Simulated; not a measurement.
# HfBBr: what a guessed cell relaxes into, part 2 of 2

Aim: relax a trial structure of HfBBr and see where it ends.

DFT PBE, scalar-relativistic, plane waves, PAW.

## (4) Full relaxation

The end of the coarse run is made exact in the group found at a tolerance of 0.06 Å and reduced to its primitive cell.

input.yaml

```yaml
crystal:
  lattice:
    - [1.8767056883, 1.0835165343, 5.0034698502]
    - [-1.8767056883, 1.0835165343, 5.0034698502]
    - [0.0, -2.1670330686, 5.0034698502]
  atoms:
    - { symbol: Hf, position: [0.2127348584, 0.2127348584, 0.2127348584] }
    - { symbol: B, position: [0.8311908196, 0.8311908196, 0.8311908196] }
    - { symbol: Br, position: [0.0096500521, 0.0096500521, 0.0096500521] }
basis:
  ecutwfc: 420
kpoints:
  mp_grid: { grid: [12, 12, 12] }
hamiltonian:
  xc: pbe
scf:
  occupations: { method: gaussian, width: 0.1 }
output:
  forces: true
  stress: true
  eigenvalues: true
relax:
  adjacent_minimum: "off"
  f_tol: 0.01
  max_steps: 80
  cell: { stress_tol: 0.05 }
```

Command:

```sh
> dft run input.yaml --threads 1 --pin off --max-ram 2048MiB --backend cpu --events-out ev --progress --plain --runs-dir out
```

Log:

```text
Warning: RAYON_NUM_THREADS=1 ignored (pool sized by the plan → 1); use --threads N
basis.fft_grid_basis auto: the FFT boxes are laid along the combinations [[1, 0, -1], [0, 1, -1], [0, 0, 1]] of the cell's own vectors, 3.753, 3.753 and 5.453 Å long. The dense box has 27×27×40 points. Along the cell's own vectors, as sized, it would have 40×40×40, 2.19 times as many. Of the 6 symmetry operations that the crystal satisfies within crystal.symmetry.tolerance (time reversal apart; of a slab, those that keep its plane) the dense box along the cell's own vectors carries 6, and the one as laid loses 4 of those. basis.fft_grid_basis: typed keeps the cell's own vectors: state it where this run's energies or levels are differenced outside the engine with another run's, or held beside a run that keeps those vectors.
Engine: dft, aarch64-unknown-linux-gnu
Pseudopotentials: kind: paw
Pseudopotential: Hf, paw, valence charge 26, recommended cutoff 420 eV (normal), Hf.paw
Pseudopotential: B, paw, valence charge 3, recommended cutoff 420 eV (normal), B.paw
Pseudopotential: Br, paw, valence charge 7, recommended cutoff 420 eV (normal), Br.paw
Functional definition: PBE
  parameter kappa = 0.804
  parameter beta = 0.06672455060314922
  exchange = pbe_x(kappa = kappa, mu = beta*pi^2/3)
  correlation = pbe_c(beta = beta)
Crystal: 3 atoms, lattice volume = 61.046 Å³
Basis set: ecut = 420 eV, 1175 PW (Γ), FFT grids on a1−a3, a2−a3, a3, exchange–correlation on 54×54×80 points (8 copies of the dense FFT grid, shifted against one another)
Bands: 22, of which v1, the nominal top of the filled ones, is band 18 counted from 1 (17 counted from 0)
Symmetry: 6 space group operations
Space group: R3m (ITA 160), of the structure as read, at distance tolerance 3.9e-5 Å
k-points: 189 of 1728 (time reversal used)
Non-local potential: Hf, projectors of the file, l = 0: 3, l = 1: 2, l = 2: 2, l = 3: 3
Non-local potential: B, projectors of the file, l = 0: 2, l = 1: 2, l = 2: 1
Non-local potential: Br, projectors of the file, l = 0: 2, l = 1: 2, l = 2: 2
PAW form: soft (Blöchl's): semilocal exchange-correlation on the pseudo side does not see the compensation charge
PAW one-centre angular grid: Hf, 590 points (default); XC on 64 Gauss nodes
PAW one-centre angular grid: B, 110 points (default); XC on 64 Gauss nodes
PAW one-centre angular grid: Br, 110 points (default); XC on 64 Gauss nodes
Initial density: superposition of atomic densities (neutral atoms: chi_scale 0, normalization atom), corrected by the library's trained network
Initial wavefunctions: pseudopotential atomic-orbital guess
Functional: x = pbe(κ = 0.804, μ = 0.2195149727645171), c = pbe(β = 0.06672455060314922)
SCF iter   1: F=—  HF=-18659.720982 eV  |F-HF|=—  |Δ(HF+E_count)|=         —  Δρ=5.52e-3  dr2=2.65e-2  ethr=1.77e-3  ⟨swp⟩=5.7  Hψ=16955  notcnv=0
preconditioner: auto → LDOS  [metal: Δε(μ)=0.014 eV  Ē_g=11.258 eV  σ=0.100 eV  W_gap=0.08  n_scr=14 (ndim 8)  ℏωp=25.1 eV  f_vac=0.013  D(μ)=2.40/eV (n_scr^D=22)  β→1.0]
SCF iter   2: F=—  HF=-18659.717751 eV  |F-HF|=—  |Δ(HF+E_count)|=   3.23e-3  Δρ=2.06e-3  dr2=3.41e-3  ethr=7.36e-5  ⟨swp⟩=2.0  Hψ=7513  notcnv=0
SCF iter   3: F=—  HF=-18659.717785 eV  |F-HF|=—  |Δ(HF+E_count)|=   3.39e-5  Δρ=1.33e-3  dr2=9.80e-4  ethr=9.47e-6  ⟨swp⟩=2.0  Hψ=8215  notcnv=0
SCF iter   4: F=—  HF=-18659.717344 eV  |F-HF|=—  |Δ(HF+E_count)|=   4.40e-4  Δρ=5.91e-4  dr2=3.03e-4  ethr=2.72e-6  ⟨swp⟩=2.0  Hψ=7580  notcnv=0
SCF iter   5: F=—  HF=-18659.717248 eV  |F-HF|=—  |Δ(HF+E_count)|=   9.60e-5  Δρ=3.15e-4  dr2=6.96e-5  ethr=8.42e-7  ⟨swp⟩=2.0  Hψ=7039  notcnv=0
SCF iter   6: F=—  HF=-18659.717238 eV  |F-HF|=—  |Δ(HF+E_count)|=   1.08e-5  Δρ=1.13e-4  dr2=9.90e-6  ethr=1.93e-7  ⟨swp⟩=2.0  Hψ=7381  notcnv=0
SCF iter   7: F=—  HF=-18659.717236 eV  |F-HF|=—  |Δ(HF+E_count)|=   2.01e-6  Δρ=3.42e-5  dr2=9.05e-7  ethr=2.75e-8  ⟨swp⟩=2.0  Hψ=7294  notcnv=0
SCF iter   8: F=-18659.717236 eV  HF=-18659.717236 eV  |F-HF|=3.75e-8  |Δ(HF+E_count)|=   1.27e-7  Δρ=9.29e-6  dr2=3.66e-8  ethr=2.78e-10  ⟨swp⟩=3.7  Hψ=18323  notcnv=0
SCF 1 converged in 8 iterations: F = -18659.717236 eV  dr2 = 3.66e-8
relax step   1: F+E_penalty+E_count = -18659.71723576 eV  Δ(F+E_penalty+E_count) = +0.000e0 eV  max|allowed force component| = 1.418e-2 eV/Å  Δτ_max = 0.0000 Å  P = -0.038 GPa  Ω = 61.046 Å³  (8 SCF iters, dr2 threshold 1.00e-7 eV, accepted)
Crystal: 3 atoms, lattice volume = 61.011 Å³
Initial density: handed on by an earlier stage of this run
Initial wavefunctions: those handed on with the density
iter 1 solved again at ethr=1.70e-6 eV; its pass at ethr=3.10e-3 eV (dr2=6.11e-4 eV) is discarded
SCF iter   1: F=—  HF=-18659.718027 eV  |F-HF|=—  |Δ(HF+E_count)|=         —  Δρ=6.87e-4  dr2=5.81e-4  ethr=1.70e-6  ⟨swp⟩=2.3  Hψ=21597  notcnv=0
preconditioner: auto → LDOS  [metal: Δε(μ)=0.007 eV  Ē_g=11.237 eV  σ=0.100 eV  W_gap=0.04  n_scr=14 (ndim 8)  ℏωp=25.2 eV  f_vac=0.013  D(μ)=2.43/eV (n_scr^D=22)  β→1.0]
SCF iter   2: F=—  HF=-18659.717949 eV  |F-HF|=—  |Δ(HF+E_count)|=   7.79e-5  Δρ=4.98e-4  dr2=2.43e-4  ethr=1.62e-6  ⟨swp⟩=2.0  Hψ=7404  notcnv=0
SCF iter   3: F=—  HF=-18659.717884 eV  |F-HF|=—  |Δ(HF+E_count)|=   6.50e-5  Δρ=1.32e-4  dr2=2.13e-5  ethr=6.74e-7  ⟨swp⟩=2.1  Hψ=7402  notcnv=0
SCF iter   4: F=—  HF=-18659.717880 eV  |F-HF|=—  |Δ(HF+E_count)|=   4.18e-6  Δρ=6.03e-5  dr2=3.62e-6  ethr=5.91e-8  ⟨swp⟩=2.1  Hψ=7402  notcnv=0
SCF iter   5: F=—  HF=-18659.717879 eV  |F-HF|=—  |Δ(HF+E_count)|=   9.32e-7  Δρ=3.04e-5  dr2=6.71e-7  ethr=1.00e-8  ⟨swp⟩=2.0  Hψ=6757  notcnv=0
SCF iter   6: F=-18659.717879 eV  HF=-18659.717879 eV  |F-HF|=1.48e-7  |Δ(HF+E_count)|=   6.77e-8  Δρ=1.52e-5  dr2=1.92e-7  ethr=8.33e-10  ⟨swp⟩=5.9  Hψ=19149  notcnv=0
SCF 2 converged in 6 iterations: F = -18659.717879 eV  dr2 = 1.92e-7
relax step   2: F+E_penalty+E_count = -18659.71787879 eV  Δ(F+E_penalty+E_count) = -6.430e-4 eV  max|allowed force component| = 1.181e-2 eV/Å  Δτ_max = 0.0026 Å  P = +0.051 GPa  Ω = 61.011 Å³  energy of the carried Pulay correction = +1.270e-5 eV  (6 SCF iters, dr2 threshold 3.00e-7 eV, accepted)
Crystal: 3 atoms, lattice volume = 61.065 Å³
Basis set: ecut = 420 eV, 1205 PW (Γ), FFT grids on a1−a3, a2−a3, a3, exchange–correlation on 54×54×80 points (8 copies of the dense FFT grid, shifted against one another)
iter 1 solved again at ethr=4.99e-7 eV; its pass at ethr=3.10e-3 eV (dr2=1.80e-4 eV) is discarded
SCF iter   1: F=—  HF=-18659.717939 eV  |F-HF|=—  |Δ(HF+E_count)|=         —  Δρ=3.69e-4  dr2=1.73e-4  ethr=4.99e-7  ⟨swp⟩=2.0  Hψ=20983  notcnv=0
preconditioner: auto → LDOS  [metal: Δε(μ)=0.006 eV  Ē_g=11.235 eV  σ=0.100 eV  W_gap=0.03  n_scr=16 (ndim 8)  ℏωp=25.1 eV  f_vac=0.013  D(μ)=2.42/eV (n_scr^D=22)  β→1.0]
SCF iter   2: F=—  HF=-18659.717902 eV  |F-HF|=—  |Δ(HF+E_count)|=   3.62e-5  Δρ=2.11e-4  dr2=3.08e-5  ethr=4.81e-7  ⟨swp⟩=2.0  Hψ=7393  notcnv=0
SCF iter   3: F=—  HF=-18659.717905 eV  |F-HF|=—  |Δ(HF+E_count)|=   2.68e-6  Δρ=1.08e-4  dr2=1.08e-5  ethr=8.55e-8  ⟨swp⟩=2.1  Hψ=7403  notcnv=0
SCF iter   4: F=—  HF=-18659.717892 eV  |F-HF|=—  |Δ(HF+E_count)|=   1.31e-5  Δρ=5.00e-5  dr2=2.40e-6  ethr=3.01e-8  ⟨swp⟩=2.4  Hψ=7339  notcnv=0
SCF iter   5: F=—  HF=-18659.717892 eV  |F-HF|=—  |Δ(HF+E_count)|=   4.40e-7  Δρ=2.07e-5  dr2=2.84e-7  ethr=6.67e-9  ⟨swp⟩=2.0  Hψ=7388  notcnv=0
SCF iter   6: F=—  HF=-18659.717891 eV  |F-HF|=—  |Δ(HF+E_count)|=   1.01e-7  Δρ=9.21e-6  dr2=7.38e-8  ethr=7.89e-10  ⟨swp⟩=2.0  Hψ=7576  notcnv=0
SCF iter   7: F=-18659.717891 eV  HF=-18659.717891 eV  |F-HF|=1.10e-9  |Δ(HF+E_count)|=   1.13e-8  Δρ=2.90e-6  dr2=4.70e-9  ethr=7.81e-11  ⟨swp⟩=5.0  Hψ=14846  notcnv=0
SCF 3 converged in 7 iterations: F = -18659.717891 eV  dr2 = 4.70e-9
relax step   3: F+E_penalty+E_count = -18659.71789139 eV  Δ(F+E_penalty+E_count) = -1.260e-5 eV  max|allowed force component| = 7.212e-3 eV/Å  Δτ_max = 0.0016 Å  P = -0.020 GPa  Ω = 61.065 Å³  energy of the carried Pulay correction = -7.299e-6 eV  (7 SCF iters, dr2 threshold 2.81e-8 eV, accepted)
Initial wavefunctions: pseudopotential atomic-orbital guess (no wavefunctions were taken with the density)
iter 1 solved again at ethr=7.24e-8 eV; its pass at ethr=3.10e-3 eV (dr2=2.61e-5 eV) is discarded
SCF iter   1: F=—  HF=-18659.717865 eV  |F-HF|=—  |Δ(HF+E_count)|=         —  Δρ=7.80e-6  dr2=7.54e-9  ethr=7.24e-8  ⟨swp⟩=4.1  Hψ=30872  notcnv=0
preconditioner: auto → LDOS  [metal: Δε(μ)=0.008 eV  Ē_g=11.236 eV  σ=0.100 eV  W_gap=0.04  n_scr=16 (ndim 8)  ℏωp=25.1 eV  f_vac=0.013  D(μ)=2.42/eV (n_scr^D=22)  β→1.0]
SCF iter   2: F=—  HF=-18659.717867 eV  |F-HF|=—  |Δ(HF+E_count)|=   1.91e-6  Δρ=1.87e-6  dr2=4.60e-9  ethr=2.09e-11  ⟨swp⟩=3.4  Hψ=10312  notcnv=0
SCF iter   3: F=—  HF=-18659.717867 eV  |F-HF|=—  |Δ(HF+E_count)|=  9.06e-10  Δρ=1.02e-6  dr2=6.66e-10  ethr=1.28e-11  ⟨swp⟩=2.0  Hψ=6639  notcnv=0
SCF iter   4: F=—  HF=-18659.717867 eV  |F-HF|=—  |Δ(HF+E_count)|=  3.27e-11  Δρ=6.18e-7  dr2=3.03e-10  ethr=1.85e-12  ⟨swp⟩=2.0  Hψ=7573  notcnv=0
SCF iter   5: F=—  HF=-18659.717867 eV  |F-HF|=—  |Δ(HF+E_count)|=  1.06e-10  Δρ=3.22e-7  dr2=8.33e-11  ethr=1.00e-12  ⟨swp⟩=2.0  Hψ=7575  notcnv=0
SCF iter   6: F=-18659.717867 eV  HF=-18659.717867 eV  |F-HF|=0.00e0  |Δ(HF+E_count)|=    0.00e0  Δρ=1.05e-7  dr2=7.11e-12  ethr=1.00e-12  ⟨swp⟩=6.9  Hψ=21095  notcnv=0
SCF 4 converged in 6 iterations: F = -18659.717867 eV  dr2 = 7.11e-12
relax step   4: F+E_penalty+E_count = -18659.71786740 eV  Δ(F+E_penalty+E_count) = +2.400e-5 eV  max|allowed force component| = 7.208e-3 eV/Å  Δτ_max = 0.0000 Å  P = -0.021 GPa  Ω = 61.065 Å³  stress off target by 2.32e-2 GPa  SCF on the basis re-selected at this cell (its energy is not comparable with the rows above)  (6 SCF iters)
basis re-selected at this cell: Δ(F+E_penalty+E_count) = +2.400e-5 eV, ΔP = -0.001 GPa vs the last step (what re-selecting the basis moved, of the pressure what is left beyond the Pulay correction that the steps carried, after the strain that the cell walked since its last selection, with what the two solves' SCF thresholds leave and, on support functions, any second-order correction that the steps lacked; it is no measure of the basis error at this ecutwfc). This SCF's stress stands 2.32e-2 GPa from its target on what of the cell is left free (relax.cell.stress_tol is 5.00e-2 GPa) and its largest allowed force component is 7.21e-3 eV/Å (relax.f_tol is 1.00e-2 eV/Å): within both
SCF converged after 6 iterations
Free energy (F): -18659.717867 eV
Harris-Foulkes:  -18659.717867 eV  (|F-HF|=0.00e0)
Internal energy: -18659.705762 eV  (E = F + TS)
E sigma→0 (E₀):  -18659.711814 eV
Entropy (-TS):   -0.012106 eV (-4.035 meV/atom)
Fermi energy:    10.784728 eV
--- Per-component energies (eV) ---
  E_band       = -164.133953
  E_kinetic    = 599.685085
  E_local      = -7342.754523  (includes V_loc(G=0)·N_el)
  E_nonlocal   = -1160.336785
  E_hartree    = 3366.965610
  E_xc         = -593.924720
  E_vxc        = -404.419301  (∫ρ·V_xc dr)
  E_paw        = -9252.417797  (= ΣΔE_a)
  E_vpaw       = 1409.760485  (= ΣTr[D̂ρ^β])
  E_aug_tail   = -0.000004  (compensation charges beyond the density's cutoff)
  E_ewald      = -4276.922628
  E_smearing   = -0.012106  (= −TS)
  E_closure    = -0.000000  (closes the sum)
  Σ components = -18659.717867   (vs F -18659.717867, Δ=0.00e0)
--- Forces (eV/Å), atoms counted from 1 ---
  atom   1  Hf     0.00000000     0.00000000    -0.00720775
  atom   2  B     -0.00000000    -0.00000000     0.00639358
  atom   3  Br     0.00000000     0.00000000     0.00081515
  max |Σ_I F_I| component: 9.85e-7 eV/Å
--- Stress (GPa, compression-positive) ---
       -0.023237       0.000000       0.000000
        0.000000      -0.023237       0.000000
        0.000000       0.000000      -0.016153
  P = ⅓ Tr σ = -0.0209 GPa (-0.209 kbar)
--- Band table (eV; the first three rows and the last of 189) ---
  k-point 0: bands = ["-51.1174", "-20.0225", "-19.6543", "-19.6543", "-6.1754", "-1.1565", "-1.1300", "-1.1300", "-1.0910", "-1.0910", "-1.0487", "-1.0080", "3.6432", "5.2009", "7.1862", "7.1862", "9.6057", "9.6057", "11.7940", "13.7744", "13.7744", "14.5482"]
  k-point 1: bands = ["-51.1172", "-20.0213", "-19.6638", "-19.6566", "-6.1450", "-1.1561", "-1.1310", "-1.1302", "-1.0910", "-1.0904", "-1.0469", "-1.0092", "3.6991", "5.2211", "7.0115", "7.1505", "9.5067", "9.6592", "11.9252", "13.6784", "13.8249", "14.6584"]
  k-point 2: bands = ["-51.1164", "-20.0180", "-19.6897", "-19.6630", "-6.0610", "-1.1548", "-1.1334", "-1.1305", "-1.0910", "-1.0889", "-1.0424", "-1.0127", "3.8512", "5.2535", "6.6186", "7.0459", "9.2891", "9.8365", "12.1623", "13.4525", "13.9455", "14.4990"]
  k-point 188: bands = ["-51.1174", "-20.0277", "-19.6544", "-19.6544", "-6.0525", "-1.1602", "-1.1308", "-1.1308", "-1.0906", "-1.0906", "-1.0518", "-1.0080", "2.2938", "7.1964", "7.1964", "7.8612", "9.8545", "9.8545", "10.1334", "13.0536", "13.0649", "13.0649"]
--- Relaxed structure (3 steps of the walk, 3 accepted, 1 SCFs on fresh bases) ---
  F+E_penalty+E_count = -18659.71786740 eV   max|allowed force component| = 7.208e-3 eV/Å   (the final SCF, on the basis selected at the relaxed cell)
  cell:  # Å, volume = 61.0654 Å³
    - [1.8716459280701117, 1.0805952803989456, 5.032191110297309]
    - [-1.8716459280701117, 1.0805952803989456, 5.032191110297309]
    - [3.2631153467371253e-34, -2.161190560797891, 5.032191110297309]
  atoms:
    - { symbol: Hf, position: [0.2130174697777556, 0.2130174697777556, 0.2130174697777556] }
    - { symbol: B, position: [0.8309451208914312, 0.8309451208914312, 0.8309451208914312] }
    - { symbol: Br, position: [0.009613139430813085, 0.009613139430813085, 0.009613139430813085] }
```

It took 2.1 min on 1 thread of Arm Neoverse V1, shared host; peak memory 0.55 GiB.

Step by step:

```csv
step,E - E(step 1) (eV/cell),largest force component (eV/Å),pressure (GPa),volume (Å³)
1,0.0000,0.0142,-0.04,61.05
2,-0.0006,0.0118,0.05,61.01
3,-0.0007,0.0072,-0.02,61.07
4,-0.0006,0.0072,-0.02,61.07
```

Step 1 is the start. Step 4 repeats the geometry before it on a plane-wave basis chosen anew for that cell, so its energy need not be comparable with the rows above.

Lengths and angles in the start's conventional setting:

|  | before | after | change |
| --- | --- | --- | --- |
| a (Å) | 3.753 | 3.743 | -0.3 % |
| b (Å) | 3.753 | 3.743 | -0.3 % |
| c (Å) | 15.010 | 15.097 | +0.6 % |
| volume (Å³/atom) | 20.35 | 20.36 | 0.0 % |
| shortest distance (Å) | 2.285 | 2.283 | -0.1 % |
| space group (0.01 Å) | R3m | R3m | same |

The run keeps the 6 symmetry operations of the start, so it could not have lowered the symmetry.

## (5) Summary of results

What follows sums up all 2 parts. Changes of volume or cell count from the first structure of part 1.

```
                              quantity                                                                        value
symmetry at the end (tolerance 0.05 Å)                                                    space group R3m (No. 160)
                     conventional cell  a = 3.743 Å, b = 3.743 Å, c = 15.097 Å, α = 90.00°, β = 90.00°, γ = 120.00°
                                volume                                                                20.36 Å³/atom
              energy over the elements                                                                +0.25 eV/atom
                       gap on the mesh                                                                 none (metal)
```

**Reading.** The space group R3m (No. 160) is kept, and the volume per atom grows by 72.7 % from the first guess. The formation energy is positive, so the separate elements lie lower. No finished test with a distortion of lower symmetry is shown, so the end may be a saddle point. Spin-orbit coupling is left out for Hf.
